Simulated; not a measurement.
# Li2HgGe: a trial structure relaxed, part 2 of 3

Aim: relax Li2HgGe from this start, layered alpha-NaFeO2 type (R-3m, No. 166), and see where it ends.

DFT PBE, scalar-relativistic, plane waves, PAW. Earlier steps stand in the parts before.

## 3. Coarse relaxation


File input.yaml:

```yaml
crystal:
  lattice:
    - [1.7670216387, 1.0201904187, 6.2180150682]
    - [-1.7670216387, 1.0201904187, 6.2180150682]
    - [0.0, -2.0403808376, 6.2180150682]
  atoms:
    - { symbol: Li, position: [0.222, 0.222, 0.222] }
    - { symbol: Li, position: [0.778, 0.778, 0.778] }
    - { symbol: Ge, position: [0.0, 0.0, 0.0] }
    - { symbol: Hg, position: [0.5, 0.5, 0.5] }
basis:
  ecutwfc: 420
kpoints:
  mp_grid: { grid: [6, 6, 6] }
hamiltonian:
  xc: pbe
scf:
  occupations: { method: gaussian, width: 0.1 }
  lower_state_search: "off"
output:
  forces: true
  stress: true
  eigenvalues: true
relax:
  adjacent_minimum: "off"
  f_tol: 0.04
  max_steps: 70
  cell: { stress_tol: 0.4 }
```

On the command line:

```sh
> dft run input.yaml --threads 1 --pin off --max-ram 2560MiB --backend cpu --events-out ev --progress --plain --runs-dir out
```

Output:

```text
Warning: RAYON_NUM_THREADS=1 ignored (pool sized by the plan → 1); use --threads N
basis.fft_grid_basis auto: the FFT boxes are laid along the combinations [[1, 0, -1], [0, 1, -1], [0, 0, 1]] of the cell's own vectors, 3.534, 3.534 and 6.544 Å long. The dense box has 24×24×45 points. Along the cell's own vectors, as sized, it would have 45×45×45, 3.52 times as many. Of the 12 symmetry operations that the crystal satisfies within crystal.symmetry.tolerance (time reversal apart; of a slab, those that keep its plane) the dense box along the cell's own vectors carries 12, and the one as laid loses 8 of those. basis.fft_grid_basis: typed keeps the cell's own vectors: state it where this run's energies or levels are differenced outside the engine with another run's, or held beside a run that keeps those vectors.
Engine: dft, aarch64-unknown-linux-gnu
Pseudopotentials: kind: paw
Pseudopotential: Li, paw, valence charge 3, recommended cutoff 420 eV (normal), Li.paw
Pseudopotential: Ge, paw, valence charge 14, recommended cutoff 420 eV (normal), Ge.paw
Pseudopotential: Hg, paw, valence charge 20, recommended cutoff 420 eV (normal), Hg.paw
Functional definition: PBE
  parameter kappa = 0.804
  parameter beta = 0.06672455060314922
  exchange = pbe_x(kappa = kappa, mu = beta*pi^2/3)
  correlation = pbe_c(beta = beta)
Crystal: 4 atoms, lattice volume = 67.255 Å³
Basis set: ecut = 420 eV, 1299 PW (Γ), FFT grids on a1−a3, a2−a3, a3, exchange–correlation on 48×48×90 points (8 copies of the dense FFT grid, shifted against one another)
Bands: 24, of which v1, the nominal top of the filled ones, is band 20 counted from 1 (19 counted from 0)
Symmetry: 12 space group operations
Space group: R-3m (ITA 166), of the structure as read, at distance tolerance 4.1e-5 Å
k-points: 32 of 216
Non-local potential: Li, projectors of the file, l = 0: 3, l = 1: 2, l = 2: 1
Non-local potential: Ge, projectors of the file, l = 0: 2, l = 1: 2, l = 2: 3, l = 3: 1
Non-local potential: Hg, projectors of the file, l = 0: 3, l = 1: 2, l = 2: 2, l = 3: 1
PAW form: soft (Blöchl's): semilocal exchange-correlation on the pseudo side does not see the compensation charge
PAW one-centre angular grid: Li, 110 points (default); XC on 64 Gauss nodes
PAW one-centre angular grid: Ge, 590 points (default); XC on 64 Gauss nodes
PAW one-centre angular grid: Hg, 590 points (default); XC on 64 Gauss nodes
Initial density: superposition of atomic densities (neutral atoms: chi_scale 0, normalization atom), corrected by the library's trained network
Initial wavefunctions: pseudopotential atomic-orbital guess
Functional: x = pbe(κ = 0.804, μ = 0.2195149727645171), c = pbe(β = 0.06672455060314922)
SCF iter   1: F=—  HF=-18516.444563 eV  |F-HF|=—  |Δ(HF+E_count)|=         —  Δρ=2.39e-3  dr2=7.01e-3  ethr=1.77e-3  ⟨swp⟩=5.8  Hψ=3086  notcnv=0
preconditioner: auto → Kerker (q_TF=auto, 2.502 Å⁻¹)  [metal: Δε(μ)=0.057 eV  Ē_g=9.058 eV  σ=0.100 eV  W_gap=0.31  n_scr=22 (ndim 8)  ℏωp=19.2 eV  f_vac=0.000  D(μ)=1.38/eV (n_scr^D=2)]
SCF iter   2: F=—  HF=-18516.444311 eV  |F-HF|=—  |Δ(HF+E_count)|=   2.52e-4  Δρ=1.35e-3  dr2=2.12e-3  ethr=1.75e-5  ⟨swp⟩=2.0  Hψ=1139  notcnv=0
SCF iter   3: F=—  HF=-18516.443985 eV  |F-HF|=—  |Δ(HF+E_count)|=   3.26e-4  Δρ=3.58e-4  dr2=1.44e-4  ethr=5.29e-6  ⟨swp⟩=2.4  Hψ=1063  notcnv=0
SCF iter   4: F=—  HF=-18516.443958 eV  |F-HF|=—  |Δ(HF+E_count)|=   2.65e-5  Δρ=1.64e-4  dr2=4.08e-5  ethr=3.59e-7  ⟨swp⟩=2.0  Hψ=1198  notcnv=0
SCF iter   5: F=—  HF=-18516.443947 eV  |F-HF|=—  |Δ(HF+E_count)|=   1.17e-5  Δρ=6.15e-5  dr2=7.76e-6  ethr=1.02e-7  ⟨swp⟩=2.0  Hψ=972  notcnv=0
SCF iter   6: F=—  HF=-18516.443945 eV  |F-HF|=—  |Δ(HF+E_count)|=   1.16e-6  Δρ=1.45e-5  dr2=1.82e-7  ethr=1.94e-8  ⟨swp⟩=2.4  Hψ=1115  notcnv=0
SCF iter   7: F=-18516.443946 eV  HF=-18516.443946 eV  |F-HF|=2.55e-10  |Δ(HF+E_count)|=   4.08e-8  Δρ=3.84e-6  dr2=1.13e-8  ethr=2.50e-10  ⟨swp⟩=5.2  Hψ=2654  notcnv=0
SCF 1 converged in 7 iterations: F = -18516.443946 eV  dr2 = 1.13e-8
relax step   1: F+E_penalty+E_count = -18516.44394551 eV  Δ(F+E_penalty+E_count) = +0.000e0 eV  max|allowed force component| = 2.273e0 eV/Å  Δτ_max = 0.0000 Å  P = +13.197 GPa  Ω = 67.255 Å³  (7 SCF iters, dr2 threshold 1.00e-7 eV, accepted)
Crystal: 4 atoms, lattice volume = 71.781 Å³
Basis set: ecut = 420 eV, 1377 PW (Γ), FFT grids on a1−a3, a2−a3, a3, exchange–correlation on 48×48×90 points (8 copies of the dense FFT grid, shifted against one another)
Initial density: handed on by an earlier stage of this run
Initial wavefunctions: those handed on with the density
iter 1 solved again at ethr=2.55e-3 eV; its pass at ethr=3.10e-3 eV (dr2=1.02e0 eV) is discarded
SCF iter   1: F=—  HF=-18517.582089 eV  |F-HF|=—  |Δ(HF+E_count)|=         —  Δρ=1.51e-2  dr2=1.02e0  ethr=2.55e-3  ⟨swp⟩=1.0  Hψ=3968  notcnv=0
preconditioner: auto → Kerker (q_TF=auto, 2.475 Å⁻¹)  [metal: Δε(μ)=0.049 eV  Ē_g=8.544 eV  σ=0.100 eV  W_gap=0.27  n_scr=22 (ndim 8)  ℏωp=18.6 eV  f_vac=0.000  D(μ)=1.55/eV (n_scr^D=2)]
SCF iter   2: F=—  HF=-18517.473902 eV  |F-HF|=—  |Δ(HF+E_count)|=   1.08e-1  Δρ=9.36e-3  dr2=4.24e-1  ethr=2.54e-3  ⟨swp⟩=1.1  Hψ=772  notcnv=0
SCF iter   3: F=—  HF=-18517.398172 eV  |F-HF|=—  |Δ(HF+E_count)|=   7.57e-2  Δρ=2.46e-3  dr2=5.41e-3  ethr=1.06e-3  ⟨swp⟩=2.2  Hψ=1135  notcnv=0  defer=10
SCF iter   4: F=—  HF=-18517.396396 eV  |F-HF|=—  |Δ(HF+E_count)|=   1.78e-3  Δρ=1.26e-3  dr2=1.78e-3  ethr=1.35e-5  ⟨swp⟩=2.0  Hψ=1183  notcnv=0  defer=10
SCF iter   5: F=—  HF=-18517.396084 eV  |F-HF|=—  |Δ(HF+E_count)|=   3.12e-4  Δρ=3.92e-4  dr2=2.28e-4  ethr=4.45e-6  ⟨swp⟩=2.0  Hψ=1195  notcnv=0  defer=10
SCF iter   6: F=—  HF=-18517.396051 eV  |F-HF|=—  |Δ(HF+E_count)|=   3.35e-5  Δρ=8.22e-5  dr2=6.31e-6  ethr=5.70e-7  ⟨swp⟩=2.2  Hψ=1115  notcnv=0  defer=10
SCF iter   7: F=-18517.396052 eV  HF=-18517.396052 eV  |F-HF|=3.56e-8  |Δ(HF+E_count)|=   9.44e-7  Δρ=2.21e-5  dr2=3.80e-7  ethr=1.00e-9  ⟨swp⟩=5.3  Hψ=3838  notcnv=0
SCF 2 converged in 7 iterations: F = -18517.396052 eV  dr2 = 3.80e-7
relax step   2: F+E_penalty+E_count = -18517.39605181 eV  Δ(F+E_penalty+E_count) = -9.521e-1 eV  max|allowed force component| = 1.265e0 eV/Å  Δτ_max = 0.1949 Å  P = +5.706 GPa  Ω = 71.781 Å³  energy of the carried Pulay correction = -8.421e-4 eV  (7 SCF iters, dr2 threshold 4.00e-7 eV, accepted)
Crystal: 4 atoms, lattice volume = 74.222 Å³
Basis set: ecut = 420 eV, 1437 PW (Γ), FFT grids on a1−a3, a2−a3, a3, exchange–correlation on 48×48×90 points (8 copies of the dense FFT grid, shifted against one another)
iter 1 solved again at ethr=2.26e-3 eV; its pass at ethr=3.10e-3 eV (dr2=9.02e-1 eV) is discarded
SCF iter   1: F=—  HF=-18518.008821 eV  |F-HF|=—  |Δ(HF+E_count)|=         —  Δρ=1.35e-2  dr2=9.01e-1  ethr=2.26e-3  ⟨swp⟩=1.0  Hψ=3930  notcnv=0
preconditioner: auto → Kerker (q_TF=auto, 2.461 Å⁻¹)  [metal: Δε(μ)=0.081 eV  Ē_g=8.381 eV  σ=0.100 eV  W_gap=0.43  n_scr=22 (ndim 8)  ℏωp=18.3 eV  f_vac=0.000  D(μ)=1.59/eV (n_scr^D=4)]
SCF iter   2: F=—  HF=-18517.916221 eV  |F-HF|=—  |Δ(HF+E_count)|=   9.26e-2  Δρ=8.84e-3  dr2=4.33e-1  ethr=2.25e-3  ⟨swp⟩=1.1  Hψ=774  notcnv=0
SCF iter   3: F=—  HF=-18517.843790 eV  |F-HF|=—  |Δ(HF+E_count)|=   7.24e-2  Δρ=3.13e-3  dr2=6.70e-3  ethr=1.08e-3  ⟨swp⟩=2.3  Hψ=1133  notcnv=0  defer=10
SCF iter   4: F=—  HF=-18517.840915 eV  |F-HF|=—  |Δ(HF+E_count)|=   2.88e-3  Δρ=1.35e-3  dr2=2.07e-3  ethr=1.67e-5  ⟨swp⟩=2.0  Hψ=1003  notcnv=0  defer=10
SCF iter   5: F=—  HF=-18517.840972 eV  |F-HF|=—  |Δ(HF+E_count)|=   5.70e-5  Δρ=6.36e-4  dr2=2.07e-3  ethr=5.18e-6  ⟨swp⟩=2.1  Hψ=1059  notcnv=0  defer=10
SCF iter   6: F=—  HF=-18517.840621 eV  |F-HF|=—  |Δ(HF+E_count)|=   3.51e-4  Δρ=1.45e-4  dr2=3.51e-5  ethr=5.17e-6  ⟨swp⟩=1.3  Hψ=769  notcnv=0  defer=10
SCF iter   7: F=—  HF=-18517.840608 eV  |F-HF|=—  |Δ(HF+E_count)|=   1.33e-5  Δρ=3.62e-5  dr2=2.30e-6  ethr=8.78e-8  ⟨swp⟩=2.0  Hψ=1208  notcnv=0  defer=10
SCF iter   8: F=-18517.840608 eV  HF=-18517.840608 eV  |F-HF|=2.08e-8  |Δ(HF+E_count)|=   8.57e-9  Δρ=1.05e-5  dr2=1.10e-7  ethr=1.00e-9  ⟨swp⟩=6.5  Hψ=3230  notcnv=0
SCF 3 converged in 8 iterations: F = -18517.840608 eV  dr2 = 1.10e-7
relax step   3: F+E_penalty+E_count = -18517.84060807 eV  Δ(F+E_penalty+E_count) = -4.446e-1 eV  max|allowed force component| = 6.065e-1 eV/Å  Δτ_max = 0.1947 Å  P = +2.520 GPa  Ω = 74.222 Å³  energy of the carried Pulay correction = -1.274e-3 eV  (8 SCF iters, dr2 threshold 4.00e-7 eV, accepted)
[... from here on, the SCF cycles and remarks between the steps are left out ...]
relax step   4: F+E_penalty+E_count = -18518.03584195 eV  Δ(F+E_penalty+E_count) = -1.952e-1 eV  max|allowed force component| = 1.046e-1 eV/Å  Δτ_max = 0.1711 Å  P = +1.048 GPa  Ω = 76.169 Å³  energy of the carried Pulay correction = -1.608e-3 eV  (8 SCF iters, dr2 threshold 4.00e-7 eV, accepted)
relax step   5: F+E_penalty+E_count = -18518.09759152 eV  Δ(F+E_penalty+E_count) = -6.175e-2 eV  max|allowed force component| = 3.735e-2 eV/Å  Δτ_max = 0.0258 Å  P = +0.698 GPa  Ω = 76.641 Å³  energy of the carried Pulay correction = -1.688e-3 eV  (7 SCF iters, dr2 threshold 4.00e-7 eV, accepted)
relax step   6: F+E_penalty+E_count = -18518.14260807 eV  Δ(F+E_penalty+E_count) = -4.502e-2 eV  max|allowed force component| = 3.939e-2 eV/Å  Δτ_max = 0.0079 Å  P = +0.029 GPa  Ω = 77.309 Å³  energy of the carried Pulay correction = -1.799e-3 eV  (6 SCF iters, dr2 threshold 4.00e-7 eV, accepted)
relax step   7: F+E_penalty+E_count = -18518.20086649 eV  Δ(F+E_penalty+E_count) = -5.826e-2 eV  max|allowed force component| = 5.376e-2 eV/Å  Δτ_max = 0.0313 Å  P = -0.325 GPa  Ω = 75.813 Å³  energy of the carried Pulay correction = -1.548e-3 eV  (7 SCF iters, dr2 threshold 4.00e-7 eV, accepted)
relax step   8: F+E_penalty+E_count = -18518.24231418 eV  Δ(F+E_penalty+E_count) = -4.145e-2 eV  max|allowed force component| = 9.931e-2 eV/Å  Δτ_max = 0.0025 Å  P = -1.591 GPa  Ω = 73.452 Å³  energy of the carried Pulay correction = -1.139e-3 eV  (7 SCF iters, dr2 threshold 4.00e-7 eV, accepted)
relax step   9: F+E_penalty+E_count = -18518.26762819 eV  Δ(F+E_penalty+E_count) = -2.531e-2 eV  max|allowed force component| = 1.431e-1 eV/Å  Δτ_max = 0.0015 Å  P = -2.019 GPa  Ω = 68.669 Å³  energy of the carried Pulay correction = -2.691e-4 eV  (6 SCF iters, dr2 threshold 4.00e-7 eV, accepted)
relax step  10: F+E_penalty+E_count = -18518.28039502 eV  Δ(F+E_penalty+E_count) = -1.277e-2 eV  max|allowed force component| = 1.203e-1 eV/Å  Δτ_max = 0.0162 Å  P = +1.982 GPa  Ω = 66.577 Å³  energy of the carried Pulay correction = +1.312e-4 eV  (8 SCF iters, dr2 threshold 4.00e-7 eV, accepted)
relax step  11: F+E_penalty+E_count = -18518.28459445 eV  Δ(F+E_penalty+E_count) = -4.199e-3 eV  max|allowed force component| = 2.076e-1 eV/Å  Δτ_max = 0.0453 Å  P = -0.808 GPa  Ω = 69.058 Å³  energy of the carried Pulay correction = -3.422e-4 eV  (8 SCF iters, dr2 threshold 4.00e-7 eV, accepted)
relax step  12: F+E_penalty+E_count = -18518.29806366 eV  Δ(F+E_penalty+E_count) = -1.347e-2 eV  max|allowed force component| = 5.143e-3 eV/Å  Δτ_max = 0.0323 Å  P = +0.331 GPa  Ω = 67.450 Å³  energy of the carried Pulay correction = -3.736e-5 eV  (6 SCF iters, dr2 threshold 4.00e-7 eV, accepted)
relax step  13: F+E_penalty+E_count = -18518.29833884 eV  Δ(F+E_penalty+E_count) = -2.752e-4 eV  max|allowed force component| = 9.469e-4 eV/Å  Δτ_max = 0.0011 Å  P = +0.011 GPa  Ω = 67.780 Å³  energy of the carried Pulay correction = -1.005e-4 eV  (4 SCF iters, dr2 threshold 4.00e-7 eV, accepted)
relax step  14: F+E_penalty+E_count = -18518.50605069 eV  Δ(F+E_penalty+E_count) = -2.077e-1 eV  max|allowed force component| = 3.270e-3 eV/Å  Δτ_max = 0.0000 Å  P = +3.704 GPa  Ω = 67.780 Å³  stress off target by 1.03e1 GPa  SCF on the basis re-selected at this cell (its energy is not comparable with the rows above)  (8 SCF iters)
relax step  15: F+E_penalty+E_count = -18518.62459071 eV  Δ(F+E_penalty+E_count) = -1.185e-1 eV  max|allowed force component| = 6.307e-3 eV/Å  Δτ_max = 0.0085 Å  P = +2.265 GPa  Ω = 69.716 Å³  energy of the carried Pulay correction = -4.045e-4 eV  (6 SCF iters, dr2 threshold 4.00e-7 eV, accepted)
relax step  16: F+E_penalty+E_count = -18518.70444009 eV  Δ(F+E_penalty+E_count) = -7.985e-2 eV  max|allowed force component| = 3.081e-2 eV/Å  Δτ_max = 0.0109 Å  P = +1.138 GPa  Ω = 71.609 Å³  energy of the carried Pulay correction = -9.056e-4 eV  (7 SCF iters, dr2 threshold 4.00e-7 eV, accepted)
relax step  17: F+E_penalty+E_count = -18518.73825867 eV  Δ(F+E_penalty+E_count) = -3.382e-2 eV  max|allowed force component| = 9.562e-4 eV/Å  Δτ_max = 0.0001 Å  P = +0.388 GPa  Ω = 73.045 Å³  energy of the carried Pulay correction = -1.376e-3 eV  (8 SCF iters, dr2 threshold 4.00e-7 eV, accepted)
relax step  18: F+E_penalty+E_count = -18518.73901721 eV  Δ(F+E_penalty+E_count) = -7.585e-4 eV  max|allowed force component| = 1.007e-2 eV/Å  Δτ_max = 0.0002 Å  P = -0.042 GPa  Ω = 73.851 Å³  energy of the carried Pulay correction = -1.654e-3 eV  (7 SCF iters, dr2 threshold 4.00e-7 eV, accepted)
Basis set: ecut = 420 eV, 1441 PW (Γ), FFT grids on a1−a3, a2−a3, a3, exchange–correlation on 48×48×128 points (8 copies of the dense FFT grid, shifted against one another)
iter 1 solved again at ethr=1.90e-7 eV; its pass at ethr=3.10e-3 eV (dr2=7.60e-5 eV) is discarded
SCF iter   1: F=—  HF=-18518.723230 eV  |F-HF|=—  |Δ(HF+E_count)|=         —  Δρ=1.79e-3  dr2=8.60e-5  ethr=1.90e-7  ⟨swp⟩=3.0  Hψ=4873  notcnv=0
preconditioner: auto → Resta (q_TF=auto, 2.463 Å⁻¹)  ε∞=5.3  [insulator: Δε(μ)=0.110 eV  Ē_g=8.882 eV  σ=0.100 eV  W_gap=0.57  n_scr=18 (ndim 8)  ℏωp=18.3 eV  f_vac=0.000  D(μ)=0.54/eV (n_scr^D=2)  ε∞_Penn≈5.3]
SCF iter   2: F=—  HF=-18518.737741 eV  |F-HF|=—  |Δ(HF+E_count)|=   1.45e-2  Δρ=9.09e-4  dr2=1.81e-5  ethr=1.90e-7  ⟨swp⟩=2.0  Hψ=1194  notcnv=0
SCF iter   3: F=—  HF=-18518.741865 eV  |F-HF|=—  |Δ(HF+E_count)|=   4.12e-3  Δρ=3.22e-4  dr2=4.19e-6  ethr=4.51e-8  ⟨swp⟩=2.0  Hψ=891  notcnv=0
SCF iter   4: F=—  HF=-18518.742390 eV  |F-HF|=—  |Δ(HF+E_count)|=   5.25e-4  Δρ=1.05e-4  dr2=8.33e-7  ethr=1.05e-8  ⟨swp⟩=2.0  Hψ=1219  notcnv=0
SCF iter   5: F=—  HF=-18518.742443 eV  |F-HF|=—  |Δ(HF+E_count)|=   5.25e-5  Δρ=2.06e-5  dr2=7.74e-8  ethr=2.08e-9  ⟨swp⟩=2.0  Hψ=1213  notcnv=0
SCF iter   6: F=—  HF=-18518.742445 eV  |F-HF|=—  |Δ(HF+E_count)|=   2.02e-6  Δρ=2.43e-6  dr2=5.42e-9  ethr=1.94e-10  ⟨swp⟩=2.0  Hψ=1219  notcnv=0
SCF iter   7: F=-18518.742445 eV  HF=-18518.742445 eV  |F-HF|=2.29e-10  |Δ(HF+E_count)|=   1.53e-8  Δρ=6.85e-7  dr2=7.25e-10  ethr=6.40e-12  ⟨swp⟩=4.0  Hψ=2409  notcnv=0
SCF 19 converged in 7 iterations: F = -18518.742445 eV  dr2 = 7.25e-10
relax step  19: F+E_penalty+E_count = -18518.74244491 eV  Δ(F+E_penalty+E_count) = -3.428e-3 eV  max|allowed force component| = 1.012e-2 eV/Å  Δτ_max = 0.0000 Å  P = +0.014 GPa  Ω = 73.851 Å³  stress off target by 1.72e-1 GPa  SCF on the basis re-selected at this cell (its energy is not comparable with the rows above)  (7 SCF iters)
basis re-selected at this cell: Δ(F+E_penalty+E_count) = -3.428e-3 eV, ΔP = +0.056 GPa vs the last step (what re-selecting the basis moved, of the pressure what is left beyond the Pulay correction that the steps carried, after the strain that the cell walked since its last selection, with what the two solves' SCF thresholds leave and, on support functions, any second-order correction that the steps lacked; it is no measure of the basis error at this ecutwfc). The dense FFT grid was sized anew with the basis: this SCF ran on 24×24×64 points, the steps before it on 24×24×60, so part of this shift can come from that change (see relax.cell in the input reference). This SCF's stress stands 1.72e-1 GPa from its target on what of the cell is left free (relax.cell.stress_tol is 4.00e-1 GPa) and its largest allowed force component is 1.01e-2 eV/Å (relax.f_tol is 4.00e-2 eV/Å): within both
SCF converged after 7 iterations
Free energy (F): -18518.742445 eV
Harris-Foulkes:  -18518.742445 eV  (|F-HF|=2.29e-10)
Internal energy: -18518.739674 eV  (E = F + TS)
E sigma→0 (E₀):  -18518.741060 eV
Entropy (-TS):   -0.002770 eV (-0.693 meV/atom)
Fermi energy:    8.386734 eV
--- Per-component energies (eV) ---
  E_band       = -808.574659
  E_kinetic    = 758.303450
  E_local      = -6279.643520  (includes V_loc(G=0)·N_el)
  E_nonlocal   = 420.479346
  E_hartree    = 2711.250862
  E_xc         = -317.922091
  E_vxc        = -355.121384  (∫ρ·V_xc dr)
  E_paw        = -12003.443478  (= ΣΔE_a)
  E_vpaw       = -775.096514  (= ΣTr[D̂ρ^β])
  E_aug_tail   = 0.001287  (compensation charges beyond the density's cutoff)
  E_ewald      = -3807.765530
  E_smearing   = -0.002770  (= −TS)
  E_closure    = -0.000000  (closes the sum)
  Σ components = -18518.742445   (vs F -18518.742445, Δ=0.00e0)
--- Forces (eV/Å), atoms counted from 1 ---
  atom   1  Li     0.00000000    -0.00000000     0.01011765
  atom   2  Li    -0.00000000     0.00000000    -0.01011765
  atom   3  Ge    -0.00000000     0.00000000    -0.00000000
  atom   4  Hg     0.00000000     0.00000000    -0.00000000
  max |Σ_I F_I| component: 1.73e-18 eV/Å
--- Stress (GPa, compression-positive) ---
       -0.064546      -0.000000       0.000000
       -0.000000      -0.064546      -0.000000
        0.000000      -0.000000       0.171939
  P = ⅓ Tr σ = 0.0143 GPa (0.143 kbar)
--- Band table (eV; the first three rows and the last of 32) ---
  k-point 0: bands = ["-106.7661", "-55.2201", "-55.1622", "-55.1622", "-37.8706", "-37.8705", "-16.1394", "-16.1394", "-15.9908", "-15.9835", "-15.9835", "-2.3063", "-0.3870", "1.0893", "1.0893", "1.3604", "1.8941", "1.8941", "4.4615", "6.9972", "10.5717", "15.6878", "15.6878", "17.1276"]
  k-point 1: bands = ["-106.7657", "-55.2187", "-55.1753", "-55.1657", "-37.8676", "-37.8675", "-16.1424", "-16.1221", "-15.9925", "-15.9856", "-15.9798", "-1.7511", "0.1796", "1.0068", "1.4086", "1.5088", "1.6022", "1.8342", "5.0036", "7.7680", "10.8784", "12.1005", "14.3947", "16.8897"]
  k-point 2: bands = ["-106.7648", "-55.2160", "-55.2016", "-55.1726", "-37.8615", "-37.8615", "-16.1505", "-16.0875", "-16.0104", "-15.9898", "-15.9563", "-0.1286", "0.2346", "0.9340", "1.4282", "1.7149", "2.1195", "3.3856", "6.4138", "7.3469", "9.4049", "11.9042", "12.2061", "12.8664"]
  k-point 31: bands = ["-106.7661", "-55.2201", "-55.1622", "-55.1622", "-37.8706", "-37.8706", "-16.1394", "-16.1394", "-15.9908", "-15.9835", "-15.9835", "-2.3036", "-0.3903", "1.0893", "1.0893", "1.3174", "1.8941", "1.8941", "4.9763", "6.0686", "12.7211", "13.1661", "15.6888", "15.6888"]
--- Relaxed structure (17 steps of the walk, 17 accepted, 2 SCFs on fresh bases) ---
  F+E_penalty+E_count = -18518.74244491 eV   max|allowed force component| = 1.012e-2 eV/Å   (the final SCF, on the basis selected at the relaxed cell)
  cell:  # Å, volume = 73.8506 Å³
    - [1.53305750608104, 0.8851111637704384, 9.07082223949289]
    - [-1.53305750608104, 0.8851111637704384, 9.07082223949289]
    - [8.895594669737294e-34, -1.770222327686756, 9.070822239478654]
  atoms:
    - { symbol: Li, position: [0.2548623333438714, 0.2548623333438714, 0.2548623333438714] }
    - { symbol: Li, position: [0.7451376666561291, 0.7451376666561291, 0.7451376666561288] }
    - { symbol: Ge, position: [-8.861721314369416e-19, -8.861721314369417e-19, -8.861721313940779e-19] }
    - { symbol: Hg, position: [0.5, 0.5, 0.5] }
```

Run time: 56 s. Hardware: 1 thread of Arm Neoverse V2, shared host; peak memory 0.4 GiB.

The steps of the relaxation:

| step | energy from step 1 (eV/cell) | largest force component (eV/Å) | pressure (GPa) | volume (Å³) |
| --- | --- | --- | --- | --- |
| 1 | 0.0000 | 2.2733 | 13.20 | 67.26 |
| 2 | -0.9521 | 1.2647 | 5.71 | 71.78 |
| 3 | -1.3967 | 0.6065 | 2.52 | 74.22 |
| 4 | -1.5919 | 0.1046 | 1.05 | 76.17 |
| 5 | -1.6536 | 0.0373 | 0.70 | 76.64 |
| 6 | -1.6987 | 0.0394 | 0.03 | 77.31 |
| 7 | -1.7569 | 0.0538 | -0.32 | 75.81 |
| 8 | -1.7984 | 0.0993 | -1.59 | 73.45 |
| 9 | -1.8237 | 0.1431 | -2.02 | 68.67 |
| 10 | -1.8364 | 0.1203 | 1.98 | 66.58 |
| 11 | -1.8406 | 0.2076 | -0.81 | 69.06 |
| 12 | -1.8541 | 0.0051 | 0.33 | 67.45 |
| 13 | -1.8544 | 0.0009 | 0.01 | 67.78 |
| 14 | -2.0621 | 0.0033 | 3.70 | 67.78 |
| 15 | -2.1806 | 0.0063 | 2.26 | 69.72 |
| 16 | -2.2605 | 0.0308 | 1.14 | 71.61 |
| 17 | -2.2943 | 0.0010 | 0.39 | 73.04 |
| 18 | -2.2951 | 0.0101 | -0.04 | 73.85 |
| 19 | -2.2985 | 0.0101 | 0.01 | 73.85 |

Step 1 is the start. Steps 14, 19 each repeat the geometry before them on a plane-wave basis chosen anew, so the energy can jump there without any move.

Lengths and angles in the start's conventional setting:

|  | before | after | change |
| --- | --- | --- | --- |
| a (Å) | 3.534 | 3.066 | -13.2 % |
| b (Å) | 3.534 | 3.066 | -13.2 % |
| c (Å) | 18.654 | 27.212 | +45.9 % |
| volume (Å³/atom) | 16.81 | 18.46 | +9.8 % |
| shortest distance (Å) | 2.287 | 2.774 | +21.3 % |
| space group (0.01 Å) | R-3m | R-3m | same |

Forces and stress were held to the start's 12 operations: a distortion of lower symmetry was not tested.

(Continued in part 3 of 3.)
